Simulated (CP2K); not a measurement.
# CH4AlNO (SMILES C1[NH][AlH][O]1): B3LYP/6-31G(d) (spherical functions)

What is the vertical singlet–triplet gap of CH4AlNO at B3LYP/6-31G* (spherical functions)? 

Program for the calculation: CP2K 2026.2.

3 further runs of the same task are left out: 1 that didn't finish, 2 set aside as unsound or not needed.

**1. The structure to begin with**

CH4AlNO: 8 atoms, total charge 0, spin state singlet. As SMILES, `C1[NH][AlH][O]1`. Geometry: relaxed at PBE0-D4/def2-TZVP.

Bond lengths: C1–N2 1.466 Å, N2–Al3 1.758 Å, C1–O4 1.423 Å, Al3–O4 1.732 Å, C1–H5 1.099 Å, C1–H6 1.099 Å, N2–H7 1.002 Å, Al3–H8 1.569 Å. Some angles: C1–N2–Al3 87.4°, N2–C1–O4 102.5°, N2–Al3–O4 80.4°, C1–O4–Al3 89.8°, C1–N2–H7 120.2°, Al3–N2–H7 152.4°, N2–C1–H5 112.7°, N2–C1–H6 112.7°, O4–C1–H5 109.9°, O4–C1–H6 109.9°.

**2. A single-point energy at B3LYP/6-31G(d) (spherical functions)**

Input file molecule.xyz:

```xyz
8

C     -0.254000     0.762000    -0.440000
N      0.576900     0.253100     0.654700
Al     0.036100    -1.359500     0.209100
O     -0.820500    -0.429100    -0.975000
H      0.332400     1.276900    -1.213500
H     -1.052500     1.431000    -0.090700
H      1.107700     0.887000     1.221500
H      0.166000    -2.878600     0.578000
```

Input file calc.inp:

```
&GLOBAL
  PROJECT calc
  RUN_TYPE ENERGY
  PRINT_LEVEL MEDIUM
&END GLOBAL
&FORCE_EVAL
  METHOD QS
  &DFT
    BASIS_SET_FILE_NAME ./6_31gs.basis
    POTENTIAL_FILE_NAME POTENTIAL
    &QS
      METHOD GAPW
      EPS_DEFAULT 1.0E-10
    &END QS
    &MGRID
      CUTOFF 280
      REL_CUTOFF 50
      NGRIDS 4
    &END MGRID
    &POISSON
      PERIODIC NONE
      POISSON_SOLVER MULTIPOLE
    &END POISSON
    &SCF
      SCF_GUESS ATOMIC
      EPS_SCF 1.0E-07
      MAX_SCF 100
      ADDED_MOS 10
      &DIAGONALIZATION
        ALGORITHM STANDARD
      &END DIAGONALIZATION
      &MIXING
        METHOD DIRECT_P_MIXING
        ALPHA 0.4
      &END MIXING
    &END SCF
    &XC
      &XC_FUNCTIONAL
        &HYB_GGA_XC_B3LYP
        &END HYB_GGA_XC_B3LYP
      &END XC_FUNCTIONAL
      &HF
        FRACTION 0.2
        &SCREENING
          EPS_SCHWARZ 1.0E-10
        &END SCREENING
        &MEMORY
          MAX_MEMORY 1050
        &END MEMORY
      &END HF
    &END XC
    &PRINT
      &MOMENTS
        PERIODIC F
        REFERENCE COM
        MAX_MOMENT 1
      &END MOMENTS
      &MO ON
        ENERGIES T
        OCCUPATION_NUMBERS T
        NDIGITS 6
        &EACH
          QS_SCF 0
        &END EACH
        ADD_LAST NUMERIC
      &END MO
      &LOWDIN ON
      &END LOWDIN
      &HIRSHFELD OFF
      &END HIRSHFELD
    &END PRINT
  &END DFT
  &SUBSYS
    &CELL
      ABC 9.2 11.3 9.4
      PERIODIC NONE
    &END CELL
    &TOPOLOGY
      COORD_FILE_NAME molecule.xyz
      COORD_FILE_FORMAT XYZ
      &CENTER_COORDINATES
      &END CENTER_COORDINATES
    &END TOPOLOGY
    &KIND C
      BASIS_SET 6-31Gs
      POTENTIAL ALL
      LEBEDEV_GRID 194
      RADIAL_GRID 100
    &END KIND
    &KIND N
      BASIS_SET 6-31Gs
      POTENTIAL ALL
      LEBEDEV_GRID 194
      RADIAL_GRID 100
    &END KIND
    &KIND Al
      BASIS_SET 6-31Gs
      POTENTIAL ALL
      LEBEDEV_GRID 194
      RADIAL_GRID 100
    &END KIND
    &KIND O
      BASIS_SET 6-31Gs
      POTENTIAL ALL
      LEBEDEV_GRID 194
      RADIAL_GRID 100
    &END KIND
    &KIND H
      BASIS_SET 6-31Gs
      POTENTIAL ALL
      LEBEDEV_GRID 194
      RADIAL_GRID 100
    &END KIND
  &END SUBSYS
&END FORCE_EVAL
```

Launch:

```bash
$ OMP_NUM_THREADS=1 cp2k.psmp calc.inp > calc.out
```

What it wrote:

```text
CP2K| version string:                                       CP2K version 2026.2
[...]
 GLOBAL| Method name                                                        CP2K
[...]
 GLOBAL| Run type                                                         ENERGY
[...]
 DFT| Spin restricted Kohn-Sham (RKS) calculation                            RKS
 DFT| Multiplicity                                                             1
[...]
 DFT| Charge                                                                   0
[...]
 FUNCTIONAL| HYB_GGA_XC_B3LYP:
[...]
 QS| Method:                                                                GAPW
[...]
 QS| Density cutoff [a.u.]:                                                140.0
[...]
 QS| Relative density cutoff [a.u.]:                                        25.0
[...]
                             - Atoms:                                          8
[...]
                             - Spherical basis functions:                     68
[...]
 Number of electrons:                                                         38
[...]
     1 P_Mix/Diag. 0.40E+00    5.8     0.55849122      -413.5952932772 -4.14E+02
[...]
    15 DIIS/Diag.  0.12E-06    1.5     0.00000007      -412.9421557320 -4.55E-13
  *** SCF run converged in    15 steps ***
[...]
  Overlap energy of the core charge distribution:               0.00000171159672
  Self energy of the core charge distribution:               -261.40660566954949
  Core Hamiltonian energy:                                   -151.78669929367322
  Hartree energy:                                              79.29836324058877
  Exchange-correlation energy:                                -11.63309777293964
  Hartree-Fock Exchange energy:                                -7.93979017922978
[...]
                     Mulliken Population Analysis
 #  Atom  Element  Kind  Atomic population                           Net charge
       1     C        1          5.821472                              0.178528
       2     N        2          7.687399                             -0.687399
       3     Al       3         12.377700                              0.622300
       4     O        4          8.592458                             -0.592458
       5     H        5          0.866097                              0.133903
       6     H        5          0.866250                              0.133750
       7     H        5          0.708255                              0.291745
       8     H        5          1.080368                             -0.080368
 # Total charge                             38.000000                 -0.000000
[...]
  Dipole moment [Debye]
    X=  0.1246094E+01 Y=  0.3121594E+00 Z=  0.1494302E+01  Total=      1.9705671
 ENERGY| Total FORCE_EVAL ( QS ) energy [hartree]           -412.942155731961009
[...]
```

Wall time 28 s (1 thread of Arm Neoverse V1, shared host); peak memory 0.57 GiB.

**3. The triplet at the same level**

Input file mol.inp:

```
&GLOBAL
  PROJECT_NAME mol
  RUN_TYPE ENERGY
  PRINT_LEVEL MEDIUM
&END GLOBAL
&FORCE_EVAL
  METHOD Quickstep
  &DFT
    BASIS_SET_FILE_NAME ./6_31gs.basis
    POTENTIAL_FILE_NAME POTENTIAL
    CHARGE 0
    MULTIPLICITY 3
    UKS T
    &QS
      METHOD GAPW
      EPS_DEFAULT 1.0E-10
    &END QS
    &MGRID
      CUTOFF 280
      REL_CUTOFF 50
      NGRIDS 4
    &END MGRID
    &POISSON
      PERIODIC NONE
      POISSON_SOLVER MULTIPOLE
    &END POISSON
    &SCF
      SCF_GUESS ATOMIC
      EPS_SCF 1.0E-06
      MAX_SCF 40
      &OT ON
        MINIMIZER DIIS
        PRECONDITIONER FULL_ALL
      &END OT
      &OUTER_SCF
        EPS_SCF 1.0E-06
        MAX_SCF 10
      &END OUTER_SCF
    &END SCF
    &XC
      &XC_FUNCTIONAL
        &HYB_GGA_XC_B3LYP
        &END HYB_GGA_XC_B3LYP
      &END XC_FUNCTIONAL
      &HF
        FRACTION 0.2
        &SCREENING
          EPS_SCHWARZ 1.0E-10
          SCREEN_ON_INITIAL_P F
        &END SCREENING
        &INTERACTION_POTENTIAL
          POTENTIAL_TYPE COULOMB
        &END INTERACTION_POTENTIAL
        &MEMORY
          MAX_MEMORY 1050
        &END MEMORY
      &END HF
    &END XC
    &PRINT
      &MOMENTS
        PERIODIC F
        REFERENCE COM
        MAX_MOMENT 1
      &END MOMENTS
      &MO_CUBES
        NLUMO 1
        NHOMO -1
        WRITE_CUBE F
      &END MO_CUBES
      &LOWDIN ON
      &END LOWDIN
      &HIRSHFELD OFF
      &END HIRSHFELD
      &MO_MOLDEN ON
        NDIGITS 8
        NLUMO 1
      &END MO_MOLDEN
    &END PRINT
  &END DFT
  &SUBSYS
    &CELL
      ABC [angstrom] 9.2 11.3 9.4
      PERIODIC NONE
    &END CELL
    &COORD
      UNIT bohr
      C     -0.4799904     1.4399713    -0.8314795
      N      1.0901830     0.4782897     1.2372037
      Al     0.0682191    -2.5690827     0.3951417
      O     -1.5505203    -0.8108815    -1.8424830
      H      0.6281450     2.4129913    -2.2931827
      H     -1.9889367     2.7041981    -0.1713982
      H      2.0932496     1.6761871     2.3083005
      H      0.3136945    -5.4397656     1.0922617
    &END COORD
    &TOPOLOGY
      &CENTER_COORDINATES
      &END CENTER_COORDINATES
    &END TOPOLOGY
    &KIND C
      BASIS_SET 6-31Gs
      POTENTIAL ALL
      LEBEDEV_GRID 194
      RADIAL_GRID 100
    &END KIND
    &KIND N
      BASIS_SET 6-31Gs
      POTENTIAL ALL
      LEBEDEV_GRID 194
      RADIAL_GRID 100
    &END KIND
    &KIND Al
      BASIS_SET 6-31Gs
      POTENTIAL ALL
      LEBEDEV_GRID 194
      RADIAL_GRID 100
    &END KIND
    &KIND O
      BASIS_SET 6-31Gs
      POTENTIAL ALL
      LEBEDEV_GRID 194
      RADIAL_GRID 100
    &END KIND
    &KIND H
      BASIS_SET 6-31Gs
      POTENTIAL ALL
      LEBEDEV_GRID 194
      RADIAL_GRID 100
    &END KIND
  &END SUBSYS
&END FORCE_EVAL
```

Launch:

```bash
$ OMP_NUM_THREADS=1 cp2k.psmp mol.inp > mol.out
```

What it wrote:

```text
CP2K| version string:                                       CP2K version 2026.2
[...]
 GLOBAL| Method name                                                        CP2K
[...]
 GLOBAL| Run type                                                         ENERGY
[...]
 DFT| Spin unrestricted (spin-polarized) Kohn-Sham calculation               UKS
 DFT| Multiplicity                                                             3
[...]
 DFT| Charge                                                                   0
[...]
 FUNCTIONAL| HYB_GGA_XC_B3LYP:
[...]
 QS| Method:                                                                GAPW
[...]
 QS| Density cutoff [a.u.]:                                                140.0
[...]
 QS| Relative density cutoff [a.u.]:                                        25.0
[...]
                             - Atoms:                                          8
[...]
                             - Spherical basis functions:                     68
[...]
 Number of electrons:                                                         20
[...]
     1 OT DIIS     0.15E+00    7.0     0.23124156      -386.4452907184 -3.86E+02
[...]
    29 OT DIIS     0.15E+00    2.8     0.00000028      -412.7606286329 -6.81E-10
  *** SCF run converged in    29 steps ***
[...]
  Overlap energy of the core charge distribution:               0.00000171159657
  Self energy of the core charge distribution:               -261.40660566954949
  Core Hamiltonian energy:                                   -151.79365327143790
  Hartree energy:                                              79.37804733645638
  Exchange-correlation energy:                                -11.55622046197215
  Hartree-Fock Exchange energy:                                -7.92582959685819
[...]
                     Mulliken Population Analysis
 #  Atom  Element  Kind  Atomic population (alpha,beta) Net charge  Spin moment
       1     C        1         2.908719     2.962230     0.129051    -0.053510
       2     N        2         4.153664     3.220113    -0.373777     0.933551
       3     Al       3         6.994261     5.945802     0.059938     1.048459
       4     O        4         4.288264     4.269172    -0.557437     0.019092
       5     H        5         0.435789     0.358485     0.205726     0.077304
       6     H        5         0.435780     0.358417     0.205803     0.077363
       7     H        5         0.304750     0.337263     0.357986    -0.032513
       8     H        5         0.478773     0.548518    -0.027291    -0.069745
 # Total charge and spin       20.000000    18.000000    -0.000000     2.000000
[...]
  Dipole moment [Debye]
    X=  0.2212550E+01 Y=  0.5923905E+01 Z=  0.1812861E+01  Total=      6.5783349
[...]
 HOMO - LUMO gap [eV] :    1.590667
 ENERGY| Total FORCE_EVAL ( QS ) energy [hartree]           -412.760628632864837
[...]
```

It took 3.3 min on 1 thread of Arm Neoverse V1, shared host; peak memory 0.7 GiB.

**4. Results**

Level: B3LYP/6-31G* (spherical functions).

| quantity | value |
| --- | --- |
| singlet: total energy | -412.94216 Eh |
| singlet: dipole moment | 1.97 D |
| singlet: HOMO energy | -6.34 eV |
| singlet: LUMO energy | -0.32 eV |
| singlet: HOMO–LUMO gap | 6.02 eV |
| triplet: total energy | -412.76063 Eh |
| triplet: dipole moment | 6.58 D |
| triplet: HOMO energy (highest over α and β) | -1.96 eV |
| triplet: ⟨S²⟩ | 2.008 |
| vertical energy of the triplet above the singlet | 4.940 eV |

At this shape the triplet lies 4.94 eV (477 kJ/mol) above the singlet.
